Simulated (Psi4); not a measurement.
**AsH2 (SMILES [AsH2]): UB2PLYP/cc-pVTZ (density fitting for correlation)**

What is the vertical ionisation energy of AsH2 at UB2PLYP/cc-pVTZ (density fitting for correlation)? 

The calculation is run with Psi4 1.11.

4 further runs of the same task are left out: 3 that didn't finish, 1 set aside as unsound or not needed.

### 1 The molecule

AsH2 has 3 atoms, charge 0, and is taken as a doublet. SMILES: `[AsH2]`. The shape is that of a PBE0-D4/def2-TZVP optimisation.

Bond lengths: As1–H2 1.526 Å, As1–H3 1.526 Å. Angles: H2–As1–H3 90.7°.

### 2 The energy at UB2PLYP/cc-pVTZ (density fitting for correlation)

The input, ash2.dat:

```
memory 2.2 GB

molecule {
  0 2
  As
  H 1 r2
  H 1 r3 2 a3

  r2 = 1.526345
  r3 = 1.526354
  a3 = 90.69861
  units angstrom
  symmetry c1
}

set {
  basis                cc-pVTZ
  reference            uks
  puream               true
  e_convergence        1e-09
  d_convergence        1e-08
  scf_type             pk
  dft_radial_points    99
  dft_spherical_points 590
  num_frozen_docc      9
  maxiter              100
}

E, wfn = energy('b2plyp', return_wfn=True)
print_variables()
```

Started as:

```console
$ psi4 -i ash2.dat -o ash2.out -n 1
```

ash2.out:

```text
[...]
  Running in c1 symmetry.
[...]
  Nuclear repulsion =   23.125516259395312
[...]
  Multiplicity = 2
[...]
  Nalpha       = 18
  Nbeta        = 17
[...]
    Number of basis functions: 71
[...]
   @UKS iter   1: -2235.77826646561334   -2.69179e+00   2.62152e-02 DIIS/ADIIS
[...]
   @UKS iter  11: -2236.62031417827848   -3.00133e-11   7.50679e-09 DIIS
[...]
   @S^2 Observed:                7.563093287E-01
[...]
    Orbital Energies [Eh]
    ---------------------
    Alpha Occupied:
       1A   -428.677264     2A    -54.867727     3A    -48.972296
       4A    -48.969596     5A    -48.968787     6A     -7.425626
       7A     -5.402488     8A     -5.396144     9A     -5.392936
      10A     -1.840881    11A     -1.839834    12A     -1.836901
      13A     -1.835908    14A     -1.833409    15A     -0.714326
      16A     -0.422148    17A     -0.353987    18A     -0.287116
    Alpha Virtual:
      19A      0.058918    20A      0.071453    21A      0.215016
      22A      0.216994    23A      0.247913    24A      0.257702
      25A      0.302026    26A      0.304868    27A      0.306863
[...]
  @UKS Final Energy: -2236.62031417827848
   => Energetics <=
    Nuclear Repulsion Energy =             23.1255162593953116
    One-Electron Energy =               -3161.7399753830613918
    Two-Electron Energy =                 941.8239591231472332
    DFT Exchange-Correlation Energy =     -39.8298141777599426
    Empirical Dispersion Energy =           0.0000000000000000
    VV10 Nonlocal Energy =                  0.0000000000000000
    Total Energy =                      -2236.6203141782789316
[...]
 Multipole Moments:
 ------------------------------------------------------------------------------------
     Multipole            Electronic (a.u.)      Nuclear  (a.u.)        Total (a.u.)
 ------------------------------------------------------------------------------------
 L = 1.  Multiply by 2.5417464519 to convert [e a0] to [Debye]
 Dipole X            :          1.4830723           -1.5618510           -0.0787787
 Dipole Y            :          1.4650829           -1.5429132           -0.0778303
 Dipole Z            :         -0.0000000            0.0000000           -0.0000000
 Magnitude           :                                                    0.1107414
[...]
```

Run time: 45 s. Hardware: 1 thread of Intel Xeon at 2.50GHz (Skylake/Cascade Lake), shared host; peak memory 1.4 GiB.

### 3 The singlet cation

The input, input.json:

```json
{
  "schema_name": "qcschema_input",
  "schema_version": 1,
  "molecule": {
    "schema_name": "qcschema_molecule",
    "schema_version": 2,
    "symbols": ["As", "H", "H"],
    "geometry": [-1.08339888, 0.61875302, -0.51927784, 1.28578855, 1.50371177, 0.86759216, -0.20237077, -2.12246479, -0.34831432],
    "molecular_charge": 1,
    "molecular_multiplicity": 1,
    "fix_symmetry": "c1"
  },
  "driver": "energy",
  "model": {
    "method": "b2plyp",
    "basis": "cc-pVTZ"
  },
  "keywords": {
    "puream": true,
    "e_convergence": 1e-09,
    "d_convergence": 1e-08,
    "scf_type": "pk",
    "dft_radial_points": 99,
    "dft_spherical_points": 590,
    "num_frozen_docc": 9
  }
}
```

Started as:

```console
$ psi4 --qcschema input.json -n 1 --memory 2200MB
```

stdout:

```text
[...]
  Running in c1 symmetry.
[...]
  Nuclear repulsion =   23.125517310737862
[...]
  Multiplicity = 1
[...]
  Nalpha       = 17
  Nbeta        = 17
[...]
    Number of basis functions: 71
[...]
   @RKS iter   1: -2235.65752871836503   -2.57105e+00   2.42762e-02 DIIS/ADIIS
[...]
   @RKS iter   9: -2236.28019167121238   -4.09273e-12   2.39367e-09 DIIS
[...]
    Orbital Energies [Eh]
    ---------------------
    Doubly Occupied:
       1A   -429.028232     2A    -55.216576     3A    -49.321635
       4A    -49.317418     5A    -49.316596     6A     -7.772242
       7A     -5.753302     8A     -5.738700     9A     -5.735409
      10A     -2.193838    11A     -2.189494    12A     -2.186397
      13A     -2.174616    14A     -2.172349    15A     -0.998116
      16A     -0.705654    17A     -0.636461
[...]
  @RKS Final Energy: -2236.28019167121238
   => Energetics <=
    Nuclear Repulsion Energy =             23.1255173107378624
    One-Electron Energy =               -3149.9215998550239419
    Two-Electron Energy =                 930.2133486742291097
    DFT Exchange-Correlation Energy =     -39.6974578011554726
    Empirical Dispersion Energy =           0.0000000000000000
    VV10 Nonlocal Energy =                  0.0000000000000000
    Total Energy =                      -2236.2801916712123784
[...]
 Multipole Moments:
 ------------------------------------------------------------------------------------
     Multipole            Electronic (a.u.)      Nuclear  (a.u.)        Total (a.u.)
 ------------------------------------------------------------------------------------
 L = 1.  Multiply by 2.5417464519 to convert [e a0] to [Debye]
 Dipole X            :         -1.5810316            1.9492763            0.3682447
 Dipole Y            :          0.8192724           -1.0100898           -0.1908173
 Dipole Z            :         -0.0000000            0.0000000           -0.0000000
 Magnitude           :                                                    0.4147474
[...]
```

The result, in JSON:

```text
{
 "driver": "energy",
 "model": {
  "method": "b2plyp",
  "basis": "cc-pVTZ"
 },
 "success": true,
 "return_result": -2236.3403521231053,
 "properties": {
  "calcinfo_nbasis": 71,
  "calcinfo_nmo": 71,
  "calcinfo_nalpha": 17,
  "calcinfo_nbeta": 17,
  "calcinfo_natom": 3,
  "nuclear_repulsion_energy": 23.125517310737862,
  "return_energy": -2236.3403521231053,
  "scf_one_electron_energy": -3149.921599855024,
  "scf_two_electron_energy": 930.2133486742291,
  "scf_xc_energy": -39.69745780115547,
  "scf_dipole_moment": [0.3682446567061999, -0.1908173395742565, -9.93198212264502e-16],
  "scf_total_energy": -2236.2801916712124,
  "scf_iterations": 9
 }
}
```

Run time: 34 s. Hardware: 1 thread of Intel Xeon at 2.50GHz (Skylake/Cascade Lake), shared host; peak memory 1.4 GiB.

### 4 Results

Level: UB2PLYP/cc-pVTZ (density fitting for correlation), 9 core orbitals frozen.

| quantity | value |
| --- | --- |
| doublet AsH2: total energy | -2236.68596 Eh |
| doublet AsH2: HOMO energy (SCF part's orbitals) (highest over α and β) | -7.81 eV |
| doublet AsH2: LUMO energy (SCF part's orbitals) (lowest over α and β) | -1.80 eV |
| doublet AsH2: ⟨S²⟩ | 0.756 |
| singlet cation: total energy | -2236.34035 Eh |
| singlet cation: HOMO energy (SCF part's orbitals) | -17.32 eV |
| singlet cation: LUMO energy (SCF part's orbitals) | -10.68 eV |
| singlet cation: HOMO–LUMO gap (SCF part's orbitals) | 6.64 eV |
| vertical ionisation energy (to the singlet cation) | 9.404 eV |

**Reading.** The vertical ionisation energy comes to 9.40 eV (217 kcal/mol). Only the singlet of the ionised species was computed; a triplet could lie lower.
